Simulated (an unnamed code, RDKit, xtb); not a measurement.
# C4H6BrFO2: which of the isomers drawn lies lowest?, part 2 of 2

Which of a sample of isomers of C4H6BrFO2 is the most stable in the gas at 298.15 K, and what are its properties? The sample is small against all isomers, and the most stable one of this formula need not be in it.

xtb, the unnamed code and PySCF; isolated molecules. Earlier steps stand in the parts before.

## Step 9: Last filter: a higher level

Each finalist gets a single point at CCSD(T)/def2-SVP + MP2/def2-TZVPP - MP2/def2-SVP.

c765b, CCSD(T)/def2-SVP:

Contents of input.yaml:

```yaml
crystal:
  periodic: [false, false, false]
  atoms:
    - symbol: C
      position_ang: [-0.866930, -0.530279, -2.114724]
    - symbol: C
      position_ang: [0.328557, 0.365652, -1.940332]
    - symbol: C
      position_ang: [0.314437, 1.282884, -0.729804]
    - symbol: C
      position_ang: [0.274733, 0.591725, 0.609693]
    - symbol: Br
      position_ang: [1.969185, -0.737336, -1.859502]
    - symbol: F
      position_ang: [0.449407, 1.166993, -3.034007]
    - symbol: O
      position_ang: [-0.358462, -0.396052, 0.873306]
    - symbol: O
      position_ang: [1.005721, 1.246195, 1.514207]
    - symbol: H
      position_ang: [-0.753621, -1.123423, -3.031389]
    - symbol: H
      position_ang: [-0.983713, -1.186974, -1.245284]
    - symbol: H
      position_ang: [-1.763844, 0.102372, -2.208518]
    - symbol: H
      position_ang: [1.182108, 1.952615, -0.781099]
    - symbol: H
      position_ang: [-0.590638, 1.911846, -0.804044]
    - symbol: H
      position_ang: [0.904087, 0.766974, 2.351973]
basis:
  gaussian:
    orbitals: def2-SVP
correlation:
  method: ccsd_t
  frozen_orbitals: {H: 0, Br: 9, F: 1, O: 1, C: 1}
```

On the command line:

```sh
dft run input.yaml --threads 4 --pin off --max-ram 7830MiB --events-out events.jsonl --progress --plain --runs-dir runs
```

The program printed, shortened:

```text
Warning: RAYON_NUM_THREADS=4 ignored (pool sized by the plan → 4); use --threads N
Functional definition: HF
  name "HF"
[...]
1586 factors; integrals over basis functions are off by at most 1.5e-3 eV
[...]
mean field -80979.44715377 eV, -2975.9397930603 hartree, gradient 7.0e-7 eV, S^2 0.000000; 0 other end points of the search recorded, 0 dependent functions left out
16 core orbitals not correlated: weight in the atoms' cores, before any rotation towards them, 1.000 or more for the frozen orbitals, at most 0.000 for the correlated occupied ones
reference -80979.44715377 eV, -2975.9397930603 hartree; 29, 29 occupied and 115, 115 virtual orbitals, 1586 factors
second order -36.12646334 eV of doubles, -0.00000000 eV of singles
cycle   1  -36.19018419 eV  change   -6.4e-2 eV  update   1.4e-1
[...]
cycle   9  -37.25486242 eV  change   -2.2e-5 eV  update   3.7e-5
perturbative correction -1.08193105 eV, -0.0397602328 hartree
Total energy: -81017.78394724 eV, -2977.3486442348 hartree
```

Wall time 93 s (4 threads of Arm Neoverse V1, shared host); peak memory 1.8 GiB.

## Step 10: c765b at MP2/def2-TZVPP

Contents of input.yaml:

```yaml
basis:
  gaussian:
    orbitals: def2-TZVPP
crystal:
  periodic: [false, false, false]
  atoms:
    - {symbol: C, position_ang: [-0.866930, -0.530279, -2.114724]}
    - {symbol: C, position_ang: [0.328557, 0.365652, -1.940332]}
    - {symbol: C, position_ang: [0.314437, 1.282884, -0.729804]}
    - {symbol: C, position_ang: [0.274733, 0.591725, 0.609693]}
    - {symbol: Br, position_ang: [1.969185, -0.737336, -1.859502]}
    - {symbol: F, position_ang: [0.449407, 1.166993, -3.034007]}
    - {symbol: O, position_ang: [-0.358462, -0.396052, 0.873306]}
    - {symbol: O, position_ang: [1.005721, 1.246195, 1.514207]}
    - {symbol: H, position_ang: [-0.753621, -1.123423, -3.031389]}
    - {symbol: H, position_ang: [-0.983713, -1.186974, -1.245284]}
    - {symbol: H, position_ang: [-1.763844, 0.102372, -2.208518]}
    - {symbol: H, position_ang: [1.182108, 1.952615, -0.781099]}
    - {symbol: H, position_ang: [-0.590638, 1.911846, -0.804044]}
    - {symbol: H, position_ang: [0.904087, 0.766974, 2.351973]}
correlation:
  method: mp2
  frozen_orbitals: {H: 0, Br: 9, F: 1, O: 1, C: 1}
```

On the command line:

```sh
dft run input.yaml --threads 4 --pin off --max-ram 7830MiB --events-out events.jsonl --progress --plain --runs-dir runs
```

The program printed:

```text
Warning: RAYON_NUM_THREADS=4 ignored (pool sized by the plan → 4); use --threads N
[... 2 set-up lines as earlier in the session ...]
  exchange = exact_x
  correlation = 0
2188 factors; integrals over basis functions are off by at most 9.7e-4 eV
mean field evaluation 1: about -80994.7783 eV, gradient 5.3e1 eV
mean field evaluation 2: about -80995.1816 eV, gradient 5.3e1 eV
mean field evaluation 4: about -81001.0140 eV, gradient 6.1e0 eV
mean field evaluation 8: about -81001.1419 eV, gradient 5.9e-1 eV
mean field evaluation 16: about -81001.1438 eV, gradient 2.8e-6 eV
mean field -81001.14381179 eV, -2976.7371305360 hartree, gradient 2.8e-6 eV, S^2 0.000000; 0 other end points of the search recorded, 0 dependent functions left out
16 core orbitals not correlated: weight in the atoms' cores, before any rotation towards them, 1.000 or more for the frozen orbitals, at most 0.000 for the correlated occupied ones
reference -81001.14381179 eV, -2976.7371305360 hartree; 29, 29 occupied and 304, 304 virtual orbitals, 2188 factors
second order -45.07307541 eV of doubles, -0.00000000 eV of singles
Total energy: -81046.21688720 eV, -2978.3935355057 hartree
```

Run time: 15 s. Hardware: 4 threads of Arm Neoverse V1, shared host; peak memory 1.4 GiB.

## Step 11: c661c at CCSD(T)/def2-SVP

Contents of input.yaml:

```yaml
crystal:
  periodic: [false, false, false]
  atoms:
    - symbol: C
      position_ang: [-0.446753, -0.210251, -0.236382]
    - symbol: C
      position_ang: [-0.299414, -1.609028, 0.313703]
    - symbol: C
      position_ang: [1.105518, -2.195670, 0.184540]
    - symbol: C
      position_ang: [1.576889, -2.307374, -1.261072]
    - symbol: Br
      position_ang: [-1.565428, -2.838735, -0.526115]
    - symbol: F
      position_ang: [1.962309, -1.352887, 0.843513]
    - symbol: O
      position_ang: [1.907021, -1.370360, -1.933033]
    - symbol: O
      position_ang: [1.582214, -3.570713, -1.682266]
    - symbol: H
      position_ang: [0.293360, 0.440834, 0.252654]
    - symbol: H
      position_ang: [-0.265059, -0.178272, -1.318702]
    - symbol: H
      position_ang: [-1.452879, 0.177751, -0.028310]
    - symbol: H
      position_ang: [-0.556835, -1.634789, 1.381919]
    - symbol: H
      position_ang: [1.144172, -3.188744, 0.657980]
    - symbol: H
      position_ang: [1.849594, -3.558549, -2.615298]
basis:
  gaussian:
    orbitals: def2-SVP
correlation:
  method: ccsd_t
  frozen_orbitals: {H: 0, Br: 9, F: 1, O: 1, C: 1}
magnetization:
  spin_polarized: false
  initial_magnetization: 0
```

On the command line:

```sh
dft run input.yaml --threads 4 --pin off --max-ram 7830MiB --events-out events.jsonl --progress --plain --runs-dir runs
```

The program printed, shortened:

```text
Warning: RAYON_NUM_THREADS=4 ignored (pool sized by the plan → 4); use --threads N
[... 2 set-up lines as earlier in the session ...]
[...]
1587 factors; integrals over basis functions are off by at most 1.5e-3 eV
[...]
mean field -80979.21412456 eV, -2975.9312293948 hartree, gradient 7.6e-7 eV, S^2 0.000000; 0 other end points of the search recorded, 0 dependent functions left out
16 core orbitals not correlated: weight in the atoms' cores, before any rotation towards them, 1.000 or more for the frozen orbitals, at most 0.000 for the correlated occupied ones
reference -80979.21412456 eV, -2975.9312293948 hartree; 29, 29 occupied and 115, 115 virtual orbitals, 1587 factors
second order -36.08985833 eV of doubles, -0.00000000 eV of singles
cycle   1  -36.16917996 eV  change   -7.9e-2 eV  update   1.4e-1
[...]
cycle   9  -37.23785399 eV  change   -3.3e-5 eV  update   4.2e-5
perturbative correction -1.07304825 eV, -0.0394337958 hartree
Total energy: -81017.52502680 eV, -2977.3391290841 hartree
```

It took 92 s on 4 threads of Arm Neoverse V1, shared host; peak memory 1.8 GiB.

## Step 12: Putting it together

Energies in kcal/mol from c765b; G adds the thermal terms to the CCSD(T)/def2-SVP + MP2/def2-TZVPP - MP2/def2-SVP energy. The columns left of the relaxed level are at the tight-binding geometries.

| label | SMILES | spin | GFN2-xTB | HF/STO-3G | r2SCAN-D4/def2-SVP | PBE0-D3(BJ)/def2-SVP | HF/def2-SVP | MP2/def2-SVP | CCSD(T)/def2-SVP + MP2/def2-TZVPP - MP2/def2-SVP | G | share at equilibrium | T1 |
| --- | --- | --- | --- | --- | --- | --- | --- | --- | --- | --- | --- | --- |
| c765b | C[C@](F)(Br)CC(=O)O | singlet | 0.0 | 0.0 | 0.0 | 0.0 | 0.0 | 0.0 | 0.0 | 0.0 | 100.0 % | 0.012 |
| c661c | C[C@@H](Br)[C@H](F)C(=O)O | singlet | 5.8 | 6.3 | 7.8 | 7.0 | 5.4 | 6.2 | 6.2 | 6.4 | < 0.1 % | 0.012 |
| c571c | C[C@](F)(CBr)OC=O | singlet | 5.7 | -0.8 | 10.8 | 11.1 | 7.1 | 10.6 | 9.9 | 9.6 | < 0.1 % | 0.012 |

Lowest found: c765b, `C[C@](F)(Br)CC(=O)O`, a singlet. Bond lengths: C1–C2 1.504 Å, C2–C3 1.519 Å, C3–C4 1.508 Å, C2–Br5 1.979 Å, C2–F6 1.361 Å, C4–O7 1.203 Å, C4–O8 1.334 Å, C1–H9 1.098 Å, C1–H10 1.096 Å, C1–H11 1.102 Å, C3–H12 1.097 Å, C3–H13 1.105 Å, O8–H14 0.970 Å. Some angles: C1–C2–C3 116.4°, C1–C2–Br5 109.4°, C1–C2–F6 109.2°, C3–C2–Br5 108.2°, C3–C2–F6 106.6°, Br5–C2–F6 106.7°, C2–C3–C4 115.6°, C3–C4–O7 125.8°, C3–C4–O8 111.3°, O7–C4–O8 122.9°.

```xyz
14

C    -0.8669   -0.5303   -2.1147
C     0.3286    0.3657   -1.9403
C     0.3144    1.2829   -0.7298
C     0.2747    0.5917    0.6097
Br    1.9692   -0.7373   -1.8595
F     0.4494    1.1670   -3.0340
O    -0.3585   -0.3961    0.8733
O     1.0057    1.2462    1.5142
H    -0.7536   -1.1234   -3.0314
H    -0.9837   -1.1870   -1.2453
H    -1.7638    0.1024   -2.2085
H     1.1821    1.9526   -0.7811
H    -0.5906    1.9118   -0.8040
H     0.9041    0.7670    2.3520
```

## Step 13: Outcome

What follows sums up all 2 parts.

| quantity | value |
| --- | --- |
| lowest structure found | C[C@](F)(Br)CC(=O)O, singlet |
| next finalist | C[C@@H](Br)[C@H](F)C(=O)O, singlet, 6.4 kcal/mol higher in G |
| share at equilibrium, among the finalists | 100.0 % |
| funnel | 20 starts, 20 minima at GFN2-xTB, 13 screening runs, 4 relaxed, 3 ranked |

**Reading.** `C[C@](F)(Br)CC(=O)O` comes out lowest. Among the finalists first place is clear (6.4 kcal/mol); structures outside the list aren't covered. GFN2-xTB, r2SCAN-D4/def2-SVP, PBE0-D3(BJ)/def2-SVP, HF/def2-SVP and MP2/def2-SVP already put its bonding pattern lowest among the structures in one piece; HF/STO-3G favours the singlet C[C@](F)(CBr)OC=O. 9 minima inside the window were never screened. Lowest found is not proven lowest: the search is finite, and each finalist counts with one conformer. Only 6 drawn patterns were tried, so whole families of isomers are missing, and the result ranks this sample alone.
